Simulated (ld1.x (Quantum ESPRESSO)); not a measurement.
# A TM potential for osmium, from input to tests

Task: generate the file, and judge it by its errors in other configurations, its logarithmic derivatives, its ghosts and its cutoff.

The numbers are computed with ld1.x (Quantum ESPRESSO) 7.5 (PBEsol, scalar-relativistic, spin-unpolarised reference atom).

**1. Settings**

The settings as typed:

```
element                        : osmium (Os, Z = 76)
type                           : norm-conserving Troullier–Martins (Kleinman–Bylander form)
frozen core                    : [Kr] 4d10
valence charge                 : 30
reference configuration        : 4f14 5s2 5p6 5d6 6s2 6p0
partial waves                  : 5s (bound): rc 1.40 bohr; 5p (bound): rc 1.90 bohr; 4f (bound): rc 1.00 bohr; 5d (bound): rc 1.65 bohr
occupied shells without a wave : 6s
local potential                : the d channel
core correction                : not asked for
```

An earlier all-electron run gives the scale for the radii.

All-electron outer shells of the reference configuration (PBEsol, scalar-relativistic, ld1.x):

| shell | level (eV) | outermost node (bohr) | outermost maximum (bohr) |
| --- | --- | --- | --- |
| 4p | -471.27 | 0.23 | 0.42 |
| 4d | -272.70 | 0.21 | 0.44 |
| 5s | -91.60 | 0.51 | 0.91 |
| 4f | -52.02 | – | 0.40 |
| 5p | -50.86 | 0.55 | 1.03 |
| 5d | -6.29 | 0.60 | 1.36 |
| 6s | -6.19 | 1.20 | 2.48 |
| 6p | -1.23 | 1.44 | 3.51 |

**2. Generating the potential**

Input file Os.in:

```
 &input
   title='Os', zed=76., rel=1, dft='PBESOL', iswitch=3,
   config='[Xe] 4f14 5d6 6s2 6p0',
   nld=4, rlderiv=2.05, eminld=-9.0, emaxld=5.0, deld=0.04
 /
 &inputp
   pseudotype=2, tm=.true., lloc=2,
   nlcc=.false.,
   file_pseudopw='Os.UPF', file_wfcaegen='ae.wfc', file_wfcncgen='nc.wfc', file_beta='beta', file_chi='chi'
 /
4
5S  1  0   2.00   0.00  1.40  1.40  0.0
5P  2  1   6.00   0.00  1.90  1.90  0.0
4F  4  3  14.00   0.00  1.00  1.00  0.0
5D  3  2   6.00   0.00  1.65  1.65  0.0
 &test
   configts(1)='4f14 5s2 5p6 5d6 6s2 6p0'
 /
```

The run is started by

```console
$ ld1.x < Os.in > Os.out
```

The output, Os.out (without the banner and most projector matrices):

```text
     Program LD1 v.7.5
     --------------------------- All-electron run ----------------------------

     Os
     scalar relativistic calculation

     atomic number is 76.00
     dft =PBESOL   lsd =0 sic =0 latt =0  beta=0.20 tr2=1.0E-14
     Exchange-correlation= PBESOL
                           (   1   4  10   8   0   0   0)
     mesh =1275 r(mesh) =  98.91557 a.u. xmin = -7.00 dx = 0.01250
     1 Ry =  13.60569312 eV, c = 137.03599908

     n l     nl                  e(Ry)          e(Ha)          e(eV)
     1 0     1S 1( 2.00)     -5428.1758     -2714.0879    -73854.0935
     2 0     2S 1( 2.00)      -945.3856      -472.6928    -12862.6268
     2 1     2P 1( 6.00)      -823.2099      -411.6050    -11200.3415
     3 0     3S 1( 2.00)      -219.9895      -109.9948     -2993.1102
     3 1     3P 1( 6.00)      -184.1242       -92.0621     -2505.1369
     4 0     4S 1( 2.00)       -46.4009       -23.2004      -631.3158
     4 1     4P 1( 6.00)       -34.6380       -17.3190      -471.2743
     3 2     3D 1(10.00)      -144.0654       -72.0327     -1960.1092
     5 0     5S 1( 2.00)        -6.7323        -3.3662       -91.5981
     5 1     5P 1( 6.00)        -3.7382        -1.8691       -50.8611
     4 2     4D 1(10.00)       -20.0430       -10.0215      -272.6991
     4 3     4F 1(14.00)        -3.8235        -1.9118       -52.0217
     5 2     5D 1( 6.00)        -0.4620        -0.2310        -6.2855
     6 0     6S 1( 2.00)        -0.4548        -0.2274        -6.1873
     6 1     6P 1( 0.00)        -0.0906        -0.0453        -1.2329

     final scf error:  2.9E-16 reached in  29 iterations

     Etot =  -34497.821360 Ry,  -17248.910680 Ha, -469366.770842 eV

     Ekin =   38242.691081 Ry,   19121.345541 Ha,  520318.319048 eV
     Encl =  -85517.352213 Ry,  -42758.676107 Ha,-1163522.850902 eV
     Eh   =   13443.271206 Ry,    6721.635603 Ha,  182905.022594 eV
     Exc  =    -666.431434 Ry,    -333.215717 Ha,   -9067.261582 eV

     normalization and overlap integrals

     s(1S/1S) =  1.000000  <r> =   0.0177  <r2> =    0.0004  r(max) =   0.0110
     s(2S/2S) =  1.000000  <r> =   0.0749  <r2> =    0.0066  r(max) =   0.0636
     s(2P/2P) =  1.000000  <r> =   0.0673  <r2> =    0.0055  r(max) =   0.0520
     s(3S/3S) =  1.000000  <r> =   0.1939  <r2> =    0.0430  r(max) =   0.1794
     s(3P/3P) =  1.000000  <r> =   0.1946  <r2> =    0.0439  r(max) =   0.1772
     s(4S/4S) =  1.000000  <r> =   0.4319  <r2> =    0.2106  r(max) =   0.4042
     s(4P/4P) =  1.000000  <r> =   0.4596  <r2> =    0.2402  r(max) =   0.4250
     s(3D/3D) =  1.000000  <r> =   0.1762  <r2> =    0.0364  r(max) =   0.1450
     s(5S/5S) =  1.000000  <r> =   1.0056  <r2> =    1.1355  r(max) =   0.9110
     s(5P/5P) =  1.000000  <r> =   1.1694  <r2> =    1.5497  r(max) =   1.0323
     s(4D/4D) =  1.000000  <r> =   0.4891  <r2> =    0.2769  r(max) =   0.4357
     s(4F/4F) =  1.000000  <r> =   0.5566  <r2> =    0.3823  r(max) =   0.4042
     s(5D/5D) =  1.000000  <r> =   1.8164  <r2> =    3.9945  r(max) =   1.3590
     s(6S/6S) =  1.000000  <r> =   2.9655  <r2> =   10.0668  r(max) =   2.4763
     s(6P/6P) =  1.000000  <r> =   4.6432  <r2> =   25.6773  r(max) =   3.5140

     ------------------------ End of All-electron run ------------------------

     --------------------- Generating NC pseudopotential ---------------------

      Generating local pot.: lloc=2, matching radius rcloc =   1.6500

      Wfc   5S  rcut= 1.411  Using Troullier-Martins method

      Wfc   5P  rcut= 1.905  Using Troullier-Martins method

      Wfc   4F  rcut= 0.994  Using Troullier-Martins method

     ------------------- End of pseudopotential generation -------------------

     [... the all-electron block is printed once more ...]


     Computing logarithmic derivative in   2.04018

       Warning: n=4, l=3 expected 0 nodes, found 1
       Setting wfc to zero for this iteration
       (This warning will only be printed once per wavefunction)

     Message from routine run_pseudo:
     Warning: convergence not achieved
     Computing logarithmic derivative in   2.04018
     Computing the partial wave expansion
     R is outside the sphere for l=    0 j= 0.00
     R is outside the sphere for l=    1 j= 0.00
       no projector for channel:   2
     R is outside the sphere for l=    3 j= 0.00

     ---------------------- Testing the pseudopotential ----------------------

     Os
     scalar relativistic calculation

     atomic number is 76.00   valence charge is 30.00
     dft =PBESOL   lsd =0 sic =0 latt =0  beta=0.20 tr2=1.0E-14
     mesh =1275 r(mesh) =  98.91557 xmin = -7.00 dx = 0.01250

     n l     nl             e AE (Ry)        e PS (Ry)    De AE-PS (Ry)
     4 3     4F   1(14.00)       -3.82352       -3.82355        0.00003
     1 0     5S   1( 2.00)       -6.73233       -6.73234        0.00001
     2 1     5P   1( 6.00)       -3.73822       -3.73822       -0.00000
     3 2     5D   1( 6.00)       -0.46198       -0.46198        0.00000
     2 0     6S   1( 2.00)       -0.45476       -0.40796       -0.04680  !
     3 1     6P   1( 0.00)       -0.09062       -0.08162       -0.00900  !

     eps = 3.2E-12  iter =201

     Etot =  -34497.821360 Ry,  -17248.910680 Ha, -469366.770842 eV
     Etotps =  -871.001338 Ry,    -435.500669 Ha,  -11850.576920 eV

     Ekin =     898.817307 Ry,     449.408653 Ha,   12229.032447 eV
     Encl =   -1779.926432 Ry,    -889.963216 Ha,  -24217.132818 eV
     Ehrt =     797.766541 Ry,     398.883270 Ha,   10854.166737 eV
     Ecxc =     -63.227312 Ry,     -31.613656 Ha,    -860.251400 eV
     Epseu=    -724.431442 Ry,    -362.215721 Ha,   -9856.391886 eV

     ---------------------- End of pseudopotential test ----------------------
```

Wall time 4.7 s (1 thread of Neoverse-V1, shared host). This counts the later configuration tests of the new file too.

All-electron and pseudo partial waves u(r) = r·R(r), from the program's wave files:

```csv
r (bohr),5s AE,5s PS
0.095,0.1379,0.1049
0.190,0.2396,0.2133
0.285,-0.5029,0.3288
0.380,-0.6110,0.4543
0.475,-0.1959,0.5911
0.570,0.3409,0.7363
0.665,0.7776,0.8807
0.760,1.0511,1.0077
0.855,1.1748,1.0961
0.950,1.1863,1.1276
1.045,1.1250,1.0968
1.140,1.0223,1.0138
1.235,0.9013,0.9001
1.330,0.7771,0.7771
1.425,0.6588,0.6588
1.520,0.5512,0.5512
1.615,0.4565,0.4565
1.710,0.3750,0.3750
1.805,0.3060,0.3060
1.900,0.2484,0.2484
1.995,0.2007,0.2007
2.090,0.1616,0.1616
2.185,0.1296,0.1296
2.280,0.1038,0.1038
2.375,0.0829,0.0829
2.470,0.0660,0.0660
```

(Continued in part 2 of 2.)
